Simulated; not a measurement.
# Na3C2: a trial structure relaxed, part 2 of 2

Where does Na3C2 go from the start given, anti-tetradymite type (R-3m, No. 166)?

DFT PBE, scalar-relativistic, plane waves, PAW.

## (4) Full relaxation

The input, input.yaml:

```yaml
crystal:
  lattice:
    - [2.0335038192, 1.1740439774, 7.8114917561]
    - [-2.0335038192, 1.1740439774, 7.8114917561]
    - [0.0, -2.3480879548, 7.8114917561]
  atoms:
    - { symbol: Na, position: [0.0, 0.0, 0.0] }
    - { symbol: Na, position: [0.2274733146, 0.2274733146, 0.2274733146] }
    - { symbol: Na, position: [0.7725266854, 0.7725266854, 0.7725266854] }
    - { symbol: C, position: [0.4009038388, 0.4009038388, 0.4009038388], spin: 1.87 }
    - { symbol: C, position: [0.5990961612, 0.5990961612, 0.5990961612], spin: 1.87 }
basis:
  ecutwfc: 420
kpoints:
  mp_grid: { grid: [12, 12, 12] }
hamiltonian:
  xc: pbe
scf:
  occupations: { method: gaussian, width: 0.1 }
output:
  forces: true
  stress: true
  eigenvalues: true
  populations: true
magnetization:
  spin_polarized: true
relax:
  adjacent_minimum: "off"
  f_tol: 0.01
  max_steps: 80
  cell: { stress_tol: 0.05 }
```

On the command line:

```console
$ dft run input.yaml --threads 1 --pin off --max-ram 2560MiB --backend cpu --events-out ev --progress --plain --runs-dir out
```

Output:

```text
Warning: RAYON_NUM_THREADS=1 ignored (pool sized by the plan → 1); use --threads N
basis.fft_grid_basis auto: the FFT boxes are laid along the combinations [[1, 0, -1], [0, 1, -1], [0, 0, 1]] of the cell's own vectors, 4.067, 4.067 and 8.157 Å long. The dense box has 30×30×60 points. Along the cell's own vectors, as sized, it would have 60×60×60, 4.00 times as many. Of the 12 symmetry operations that the crystal satisfies within crystal.symmetry.tolerance (time reversal apart; of a slab, those that keep its plane) the dense box along the cell's own vectors carries 12, and the one as laid loses 8 of those. basis.fft_grid_basis: typed keeps the cell's own vectors: state it where this run's energies or levels are differenced outside the engine with another run's, or held beside a run that keeps those vectors.
Engine: dft, aarch64-unknown-linux-gnu
Pseudopotentials: kind: paw
Pseudopotential: Na, paw, valence charge 9, recommended cutoff 420 eV (normal), Na.paw
Pseudopotential: C, paw, valence charge 4, recommended cutoff 420 eV (normal), C.paw
Functional definition: PBE
  parameter kappa = 0.804
  parameter beta = 0.06672455060314922
  exchange = pbe_x(kappa = kappa, mu = beta*pi^2/3)
  correlation = pbe_c(beta = beta)
Crystal: 5 atoms, lattice volume = 111.896 Å³
Basis set: ecut = 420 eV, 2193 PW (Γ), FFT grids on a1−a3, a2−a3, a3, exchange–correlation on 60×60×120 points (8 copies of the dense FFT grid, shifted against one another)
Bands: 25, of which v1, the nominal top of the filled ones, is band 18 counted from 1 (17 counted from 0)
Symmetry: 12 space group operations
Space group: R-3m (ITA 166), of the structure as read, at distance tolerance 4.8e-5 Å
Magnetic group: BNS 166.97 (UNI 1327), of the structure as read, at distance tolerance 4.8e-5 Å
k-points: 189 of 1728
Non-local potential: Na, projectors of the file, l = 0: 3, l = 1: 2, l = 2: 1
Non-local potential: C, projectors of the file, l = 0: 2, l = 1: 2, l = 2: 1
PAW form: soft (Blöchl's): semilocal exchange-correlation on the pseudo side does not see the compensation charge
PAW one-centre angular grid: Na, 110 points (default); XC on 64 Gauss nodes
PAW one-centre angular grid: C, 110 points (default); XC on 64 Gauss nodes
Initial density: superposition of atomic densities (chi_scale 0.1, normalization cell, long waves kept (reshape's long-wave potential 0.19 eV rms))
Starting moments: Σ|m| = 3.74 μB on 2 of 5 sites
Initial wavefunctions: pseudopotential atomic-orbital guess
Functional: x = pbe(κ = 0.804, μ = 0.2195149727645171), c = pbe(β = 0.06672455060314922)
iter 1 solved again at ethr=2.81e-3 eV; its pass at ethr=3.10e-3 eV (dr2=9.83e-1 eV) is discarded
SCF iter   1: F=—  HF=-4952.203473 eV  |F-HF|=—  |Δ(HF+E_count)|=         —  Δρ=1.94e-2 (↑1.94e-2 ↓1.45e-2)  dr2=9.77e-1  dr2_m=8.09e-2  M=4.625 μB ∫|m|=4.626 μB  β_m=1.00  ethr=2.81e-3  ⟨swp⟩=1.0  Hψ=50676  notcnv=0
preconditioner: auto → Kerker (q_TF=auto, 2.248 Å⁻¹)  [metal: Δε(μ)=0.001 eV  Ē_g=7.826 eV  σ=0.100 eV  W_gap=0.00  n_scr=28 (ndim 8)  ℏωp=11.6 eV  f_vac=0.000  D(μ)=5.63/eV (n_scr^D=42)]
spin=Collinear: Kerker preconditioning applied to the charge; magnetization (m = ρ↑ − ρ↓) channel mixes plain (no charge-response kernel on spin).
SCF iter   2: F=—  HF=-4952.102179 eV  |F-HF|=—  |Δ(HF+E_count)|=   1.01e-1  Δρ=1.26e-2 (↑1.26e-2 ↓9.21e-3)  dr2=5.99e-1  dr2_m=2.59e-2  M=4.989 μB ∫|m|=4.991 μB  β_m=1.00  ethr=2.79e-3  ⟨swp⟩=2.0  Hψ=12094  notcnv=0
SCF iter   3: F=—  HF=-4952.017114 eV  |F-HF|=—  |Δ(HF+E_count)|=   8.51e-2  Δρ=4.53e-3 (↑4.53e-3 ↓3.78e-3)  dr2=7.07e-2  dr2_m=1.46e-3  M=4.998 μB ∫|m|=5.025 μB  β_m=1.00  ethr=1.71e-3  ⟨swp⟩=2.3  Hψ=17967  notcnv=0  defer=3
SCF iter   4: F=—  HF=-4952.041983 eV  |F-HF|=—  |Δ(HF+E_count)|=   2.49e-2  Δρ=2.96e-3 (↑2.96e-3 ↓2.53e-3)  dr2=3.77e-2  dr2_m=5.11e-4  M=5.000 μB ∫|m|=5.046 μB  β_m=1.00  ethr=2.02e-4  ⟨swp⟩=1.7  Hψ=11452  notcnv=0  defer=501
SCF iter   5: F=—  HF=-4952.061261 eV  |F-HF|=—  |Δ(HF+E_count)|=   1.93e-2  Δρ=9.79e-4 (↑9.79e-4 ↓8.79e-4)  dr2=3.11e-3  dr2_m=1.55e-4  M=5.000 μB ∫|m|=5.066 μB  β_m=1.00  ethr=1.08e-4  ⟨swp⟩=3.0  Hψ=17853  notcnv=0  defer=508
SCF iter   6: F=—  HF=-4952.068834 eV  |F-HF|=—  |Δ(HF+E_count)|=   7.57e-3  Δρ=8.50e-4 (↑8.50e-4 ↓7.15e-4)  dr2=1.31e-3  dr2_m=5.70e-5  M=5.000 μB ∫|m|=5.077 μB  β_m=0.30  ethr=8.88e-6  ⟨swp⟩=2.0  Hψ=10709  notcnv=0  defer=508
Mixer restart at iter 6: flushing history
spin-set hold released at iteration 6 (site moments contracting): the magnetisation degrees of freedom join the quasi-Newton model from the next iteration; the mixer history was flushed
SCF iter   7: F=—  HF=-4952.071964 eV  |F-HF|=—  |Δ(HF+E_count)|=   3.13e-3  Δρ=6.33e-4 (↑6.33e-4 ↓5.45e-4)  dr2=8.80e-4  dr2_m=3.12e-5  M=5.000 μB ∫|m|=5.079 μB  β_m=0.63  ethr=3.75e-6  ⟨swp⟩=2.0  Hψ=14647  notcnv=0  defer=508
SCF iter   8: F=—  HF=-4952.075684 eV  |F-HF|=—  |Δ(HF+E_count)|=   3.72e-3  Δρ=1.38e-4 (↑1.38e-4 ↓1.36e-4)  dr2=7.83e-5  dr2_m=2.63e-6  M=5.000 μB ∫|m|=5.084 μB  β_m=0.71  ethr=2.51e-6  ⟨swp⟩=2.5  Hψ=13382  notcnv=0  defer=508
SCF iter   9: F=—  HF=-4952.075791 eV  |F-HF|=—  |Δ(HF+E_count)|=   1.07e-4  Δρ=5.27e-5 (↑5.27e-5 ↓4.97e-5)  dr2=1.66e-5  dr2_m=4.47e-7  M=5.000 μB ∫|m|=5.085 μB  β_m=0.85  ethr=2.24e-7  ⟨swp⟩=2.0  Hψ=10887  notcnv=0  defer=535
SCF iter  10: F=—  HF=-4952.075819 eV  |F-HF|=—  |Δ(HF+E_count)|=   2.81e-5  Δρ=1.30e-5 (↑1.25e-5 ↓1.30e-5)  dr2=1.62e-6  dr2_m=3.84e-8  M=5.000 μB ∫|m|=5.086 μB  β_m=0.93  ethr=4.74e-8  ⟨swp⟩=2.0  Hψ=11007  notcnv=0  defer=538
SCF iter  11: F=—  HF=-4952.075820 eV  |F-HF|=—  |Δ(HF+E_count)|=   3.94e-7  Δρ=5.09e-6 (↑5.09e-6 ↓3.26e-6)  dr2=1.62e-7  dr2_m=6.34e-9  M=5.000 μB ∫|m|=5.086 μB  β_m=0.96  ethr=4.63e-9  ⟨swp⟩=2.1  Hψ=11098  notcnv=0  defer=542
iter 12 did not close the SCF: its close was put off until two iterations running show no level that it waits for move by more than its bar (scf_convergence_deferred on its scf_iter line)
SCF iter  12: F=-4952.075820 eV  HF=-4952.075820 eV  |F-HF|=2.72e-8  |Δ(HF+E_count)|=   3.02e-8  Δρ=1.76e-6 (↑1.62e-6 ↓1.76e-6)  dr2=5.56e-8  dr2_m=4.12e-10  M=5.000 μB ∫|m|=5.086 μB  β_m=0.98  ethr=2.86e-10  ⟨swp⟩=6.5  Hψ=34265  notcnv=0
iter 13 did not close the SCF: its close was put off until two iterations running show no level that it waits for move by more than its bar (scf_convergence_deferred on its scf_iter line)
SCF iter  13: F=-4952.075820 eV  HF=-4952.075820 eV  |F-HF|=2.14e-9  |Δ(HF+E_count)|=  7.54e-10  Δρ=5.95e-7 (↑5.95e-7 ↓5.84e-7)  dr2=5.60e-9  dr2_m=3.38e-11  M=5.000 μB ∫|m|=5.086 μB  β_m=0.99  ethr=1.59e-10  ⟨swp⟩=2.4  Hψ=29077  notcnv=0
SCF iter  14: F=-4952.075820 eV  HF=-4952.075820 eV  |F-HF|=1.42e-10  |Δ(HF+E_count)|=  6.05e-10  Δρ=3.62e-7 (↑3.46e-7 ↓3.62e-7)  dr2=5.65e-10  dr2_m=2.95e-11  M=5.000 μB ∫|m|=5.086 μB  ethr=1.60e-11  ⟨swp⟩=1.1  Hψ=27591  notcnv=0
SCF 1 converged in 14 iterations: F = -4952.075820 eV  dr2 = 5.65e-10
relax step   1: F+E_penalty+E_count = -4952.07581964 eV  Δ(F+E_penalty+E_count) = +0.000e0 eV  max|allowed force component| = 1.206e-2 eV/Å  Δτ_max = 0.0000 Å  P = -0.076 GPa  Ω = 111.896 Å³  (14 SCF iters, dr2 threshold 1.00e-7 eV, accepted)
[... 14 lines left out ...]
relax step   2: F+E_penalty+E_count = -4952.07621940 eV  Δ(F+E_penalty+E_count) = -3.998e-4 eV  max|allowed force component| = 4.147e-3 eV/Å  Δτ_max = 0.0087 Å  P = -0.034 GPa  Ω = 111.532 Å³  energy of the carried Pulay correction = +1.998e-4 eV  (6 SCF iters, dr2 threshold 1.96e-8 eV, accepted)
[... 13 lines left out ...]
relax step   3: F+E_penalty+E_count = -4952.07651843 eV  Δ(F+E_penalty+E_count) = -2.990e-4 eV  max|allowed force component| = 4.869e-3 eV/Å  Δτ_max = 0.0032 Å  P = +0.027 GPa  Ω = 111.158 Å³  energy of the carried Pulay correction = +4.059e-4 eV  (7 SCF iters, dr2 threshold 1.41e-8 eV, accepted)
[... 11 lines left out ...]
relax step   4: F+E_penalty+E_count = -4952.07613622 eV  Δ(F+E_penalty+E_count) = +3.822e-4 eV  max|allowed force component| = 4.840e-3 eV/Å  Δτ_max = 0.0000 Å  P = +0.023 GPa  Ω = 111.158 Å³  stress off target by 4.46e-2 GPa  SCF on the basis re-selected at this cell (its energy is not comparable with the rows above)  (6 SCF iters)
basis re-selected at this cell: Δ(F+E_penalty+E_count) = +3.822e-4 eV, ΔP = -0.004 GPa vs the last step (what re-selecting the basis moved, of the pressure what is left beyond the Pulay correction that the steps carried, after the strain that the cell walked since its last selection, with what the two solves' SCF thresholds leave and, on support functions, any second-order correction that the steps lacked; it is no measure of the basis error at this ecutwfc). This SCF's stress stands 4.46e-2 GPa from its target on what of the cell is left free (relax.cell.stress_tol is 5.00e-2 GPa) and its largest allowed force component is 4.84e-3 eV/Å (relax.f_tol is 1.00e-2 eV/Å): within both
SCF converged after 6 iterations
Magnetization: 4.9999 μB (20.0000 up, 15.0000 down)
Absolute magnetization: 5.0794 μB (∫|ρ↑−ρ↓|, with the PAW one-centre terms)
Spin contamination: 0.0619 ħ² per cell (⟨S²⟩ above its minimum at these occupations)
Per-site moments (μB) at R_I (Å): [(0.07104076512645402, 1.1680819237475577), (0.04571701473308244, 1.0344771212379384), (0.04571701473308224, 1.0344771212379384), (1.6949554515585747, 1.0344771212379384), (1.6949554515585743, 1.0344771212379384)]
Free energy (F): -4952.076136 eV
Harris-Foulkes:  -4952.076136 eV  (|F-HF|=1.36e-11)
Internal energy: -4952.065201 eV  (E = F + TS)
E sigma→0 (E₀):  -4952.070668 eV
Entropy (-TS):   -0.010936 eV (-2.187 meV/atom)
Fermi energy:    1.943823 eV
--- Per-component energies (eV) ---
  E_band       = -700.677524
  E_kinetic    = 524.617665
  E_local      = -4384.618448  (includes V_loc(G=0)·N_el)
  E_nonlocal   = 401.800700
  E_hartree    = 1575.327792
  E_xc         = -208.574076
  E_vxc        = -263.136769  (∫ρ·V_xc dr)
  E_paw        = -985.554355  (= ΣΔE_a)
  E_vpaw       = -129.996129  (= ΣTr[D̂ρ^β])
  E_aug_tail   = -0.000051  (compensation charges beyond the density's cutoff)
  E_ewald      = -1875.064427
  E_smearing   = -0.010936  (= −TS)
  E_closure    = 0.000000  (closes the sum)
  Σ components = -4952.076136   (vs F -4952.076136, Δ=0.00e0)
--- Forces (eV/Å), atoms counted from 1 ---
  atom   1  Na     0.00000000     0.00000000    -0.00000000
  atom   2  Na     0.00000000    -0.00000000    -0.00483970
  atom   3  Na     0.00000000     0.00000000     0.00483970
  atom   4  C      0.00000000     0.00000000    -0.00176767
  atom   5  C      0.00000000    -0.00000000     0.00176767
  max |Σ_I F_I| component: 4.63e-18 eV/Å
--- Stress (GPa, compression-positive) ---
        0.044573      -0.000000      -0.000000
       -0.000000       0.044573       0.000000
        0.000000       0.000000      -0.020368
  P = ⅓ Tr σ = 0.0229 GPa (0.229 kbar)
--- Band table (eV; the first three rows and the last of 378) ---
  k-point 0 ↑: bands = ["-49.6292", "-49.6280", "-49.5071", "-21.5997", "-21.5861", "-21.5344", "-21.5344", "-21.5307", "-21.5307", "-21.4328", "-21.4150", "-21.4150", "-7.6770", "-7.2607", "-0.3380", "1.5533", "1.5533", "1.5819", "1.6928", "1.6928", "3.3828", "6.8112", "7.2286", "10.4793", "10.8147"]
[... 1 line left out ...]
  k-point 2 ↑: bands = ["-49.6291", "-49.6280", "-49.5070", "-21.5987", "-21.5861", "-21.5391", "-21.5357", "-21.5350", "-21.5316", "-21.4323", "-21.4179", "-21.4156", "-7.5581", "-7.1927", "-0.1336", "0.9416", "1.1305", "1.4618", "1.6272", "1.6727", "3.9537", "7.2729", "7.5249", "9.3310", "9.7678"]
[... 1 line left out ...]
--- Relaxed structure (3 steps of the walk, 3 accepted, 1 SCFs on fresh bases) ---
  F+E_penalty+E_count = -4952.07613622 eV   max|allowed force component| = 4.840e-3 eV/Å   (the final SCF, on the basis selected at the relaxed cell)
  cell:  # Å, volume = 111.1585 Å³
    - [2.0322877654178657, 1.1733418884347877, 7.769294512409579]
    - [-2.0322877654178657, 1.1733418884347877, 7.769294512409579]
    - [-5.203458416992077e-18, -2.3466837768695754, 7.769294512409579]
  atoms:
    - { symbol: Na, position: [-2.0356715925230376e-20, -2.0356715925230448e-20, -2.0356715925230478e-20] }
    - { symbol: Na, position: [0.22739157486412315, 0.22739157486412315, 0.22739157486412315] }
    - { symbol: Na, position: [0.7726084251358769, 0.7726084251358769, 0.7726084251358769] }
    - { symbol: C, position: [0.4013286725575896, 0.4013286725575896, 0.4013286725575896] }
    - { symbol: C, position: [0.5986713274424105, 0.5986713274424105, 0.5986713274424105] }
--- Löwdin populations: 5 sites ---
  site symbol       q [e]    m [muB]
     0     Na      8.3573     0.0169
     1     Na      8.4141    -0.0345
     2     Na      8.4141    -0.0345
     3      C      4.8495     2.4994
     4      C      4.8495     2.4994
  spilling = 0.003300 (of n_electrons = 35.000000)
```

Run time: 3.3 min. Hardware: 1 thread of Arm Neoverse V2, shared host; peak memory 0.91 GiB.

Relaxation path:

| step | E - E(step 1) (eV/cell) | largest force component (eV/Å) | pressure (GPa) | volume (Å³) |
| --- | --- | --- | --- | --- |
| 1 | 0.0000 | 0.0121 | -0.08 | 111.90 |
| 2 | -0.0004 | 0.0041 | -0.03 | 111.53 |
| 3 | -0.0007 | 0.0049 | 0.03 | 111.16 |
| 4 | -0.0003 | 0.0048 | 0.02 | 111.16 |

Step 1 is the start. Step 4 repeats the geometry before it on a plane-wave basis chosen anew for that cell, so its energy need not be comparable with the rows above.

Lengths and angles in the start's conventional setting:

|  | before | after | change |
| --- | --- | --- | --- |
| a (Å) | 4.067 | 4.065 | -0.1 % |
| b (Å) | 4.067 | 4.065 | -0.1 % |
| c (Å) | 23.434 | 23.308 | -0.5 % |
| volume (Å³/atom) | 22.38 | 22.23 | -0.7 % |
| shortest distance (Å) | 2.514 | 2.508 | -0.2 % |
| space group (0.01 Å) | R-3m | R-3m | same |

Forces and stress were held to the start's 12 operations: a distortion of lower symmetry was not tested.

Per atom:

```csv
atom,moment in the atom's sphere (μB),Löwdin electrons
Na1,0.07,8.36
Na2,0.05,8.41
Na3,0.05,8.41
C4,1.69,4.85
C5,1.69,4.85
```

## (5) Results

This closing draws on all 2 parts. Changes of volume or cell count from the first structure of part 1.

Formation energies count from the elements, computed with the same settings in runs not shown here.

| quantity | value |
| --- | --- |
| cell (conventional) | a = 4.065 Å, b = 4.065 Å, c = 23.308 Å, α = 90.00°, β = 90.00°, γ = 120.00° |
| space group | R-3m (No. 166) |
| volume | 22.23 Å³/atom |
| gap on the mesh | none (metal) |
| formation energy from the elements | +1.813 eV/atom |
| largest moment | 1.69 μB |

What this shows: The space group stayed R-3m, and from the first guess the volume went from 15.68 to 22.23 Å³/atom. The formation energy of +1.81 eV/atom is positive, so the elements lie lower than this structure; another structure of the compound can lie lower.
